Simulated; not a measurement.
**SiH3Cl + GeH2: a complex and its separated parts**

Aim: how far the complex at one end of a reaction step lies below its separated, relaxed parts, level by level.

The runs use an electronic-structure code, Gaussian basis; PBE0-D4/def2-TZVP structures, single points in def2-TZVPP, no counterpoise correction.

Levels: SPW92, PBE-D4, BLYP-D4, r2SCAN-D4, B97M-V, PBE0-D4, B3LYP-D4, r2SCAN0-D4, BHLYP-D4, CAM-B3LYP-D4, wB97X-V, wB97M-V, B2PLYP, PBE-QIDH, RPA on PBE, Hartree-Fock, MP2, CCSD, CCSD(T).

Cores are frozen in the correlated methods. Filled d shells of the heavier atoms are correlated. B3LYP uses VWN-RPA correlation. B2PLYP carries no dispersion term here.

56 further runs of the same task are left out: 56 set aside as unsound or not needed.

### Step 1. The starting structure

The complex: 8 atoms, charge 0, spin multiplicity 1.

Atoms are counted from 1 here; the program's logs count them from 0.

Bond lengths: Si1–Cl3 2.093 Å, Si1–H6 1.475 Å, Si1–H7 1.475 Å, Si1–H8 1.482 Å, Ge2–Cl3 2.631 Å, Ge2–H4 1.588 Å, Ge2–H5 1.588 Å. Angles: Cl3–Si1–H6 107.5°, Cl3–Si1–H7 107.6°, Cl3–Si1–H8 104.8°, H6–Si1–H7 113.2°, H6–Si1–H8 111.6°, H7–Si1–H8 111.6°, Cl3–Ge2–H4 87.3°, Cl3–Ge2–H5 87.3°, H4–Ge2–H5 92.8°, Si1–Cl3–Ge2 90.0°.

Coordinates:

```xyz
8

Si   -0.0995   -0.0963    1.4990
Ge   -0.1960    0.7354   -1.7567
Cl    0.6434   -1.1638   -0.1410
H    -0.8324   -0.4120   -2.6517
H     1.2111    0.6320   -2.4858
H    -1.5555    0.0502    1.3113
H     0.6120    1.1951    1.5498
H     0.2169   -0.9406    2.6751
```

Its parts: SiH3Cl holds atoms 1, 3, 6, 7, 8; GeH2 holds atoms 2, 4, 5. Each part counts its atoms afresh in its own runs.

### Step 2. Relaxing SiH3Cl alone

Input file relax-a/in.yaml:

```yaml
crystal:
  periodic: [false, false, false]
  atoms:
    - {symbol: Si, position_ang: [-0.099505, -0.096300, 1.499032]}
    - {symbol: Cl, position_ang: [0.643439, -1.163771, -0.140989]}
    - {symbol: H, position_ang: [-1.555534, 0.050185, 1.311270]}
    - {symbol: H, position_ang: [0.611973, 1.195059, 1.549769]}
    - {symbol: H, position_ang: [0.216882, -0.940612, 2.675125]}
basis:
  gaussian: {orbitals: def2-TZVP}
hamiltonian: {xc: pbe0, dispersion: d4}
relax: {f_tol: 0.005, max_steps: 200}
```

Launch:

```bash
$ dft run in.yaml --threads 4 --pin off --events-out ev --progress --plain --max-ram 9574MiB
```

Further steps of the session: Relaxing GeH2 alone; SPW92/def2-TZVPP; PBE-D4/def2-TZVPP; BLYP-D4/def2-TZVPP; r2SCAN-D4/def2-TZVPP; B97M-V/def2-TZVPP; PBE0-D4/def2-TZVPP; B3LYP-D4/def2-TZVPP; r2SCAN0-D4/def2-TZVPP; BHLYP-D4/def2-TZVPP; CAM-B3LYP-D4/def2-TZVPP; wB97X-V/def2-TZVPP; wB97M-V/def2-TZVPP; B2PLYP/def2-TZVPP; PBE-QIDH/def2-TZVPP; RPA on PBE/def2-TZVPP; CCSD(T)/def2-TZVPP; Vibrations of SiH3Cl; Vibrations of GeH2.

**Question.** What will these runs give? Wanted: complex less parts, CCSD(T)/def2-TZVPP; with zero-point energy; largest T1 diagnostic.

The runs gave:

| quantity | value |
| --- | --- |
| complex less parts, CCSD(T)/def2-TZVPP | -0.314 eV |
| with zero-point energy | -0.227 eV |
| largest T1 diagnostic | 0.014 |

What this shows: At CCSD(T) the complex lies 0.314 eV below its parts. CAM-B3LYP-D4 is the best functional here (-0.027 eV from CCSD(T)); SPW92 is the worst (-0.425 eV). Mean unsigned error by rung: LDA 0.425, GGA 0.125, meta-GGA 0.094, hybrid 0.085, range-separated hybrid 0.042, double hybrid 0.056 eV. PBE-D4 gives a relative energy 0.179 eV too low, outside chemical accuracy (1 kcal/mol, 0.043 eV). No counterpoise was applied, and triple zeta lacks some correlation, so the CCSD(T) reference has a basis error of its own, and close matches with it are partly luck. The restricted Hartree–Fock reference is unstable towards an unrestricted one at one or more of these structures.

Cost: 122 of the runs behind this (inputs of 3 to 8 atoms) needed 0.1 to 54 s of wall time each (median 1.6 s), on 4 threads of Arm Neoverse V2. Of these: B3LYP-D4/6-31G (3 runs, 8 atoms), 0.65 to 0.75 s each; PBE0-D4/def2-TZVP relaxation (2 runs, 3 to 5 atoms), 1 to 2 s each; PBE0-D4/def2-TZVPP (5 runs, 3 to 8 atoms), 0.25 to 2.5 s each; r2SCAN0-D4/def2-TZVPP (5 runs, 3 to 8 atoms), 0.55 to 4.3 s each; wB97M-V/def2-TZVPP (5 runs, 3 to 8 atoms), 0.7 to 7.5 s each; PBE0-D4/def2-TZVP vibrational analysis (5 runs, 3 to 8 atoms), 1.1 to 54 s each. Each time covers all that its run computed. The hosts were shared, and the program was a development build.
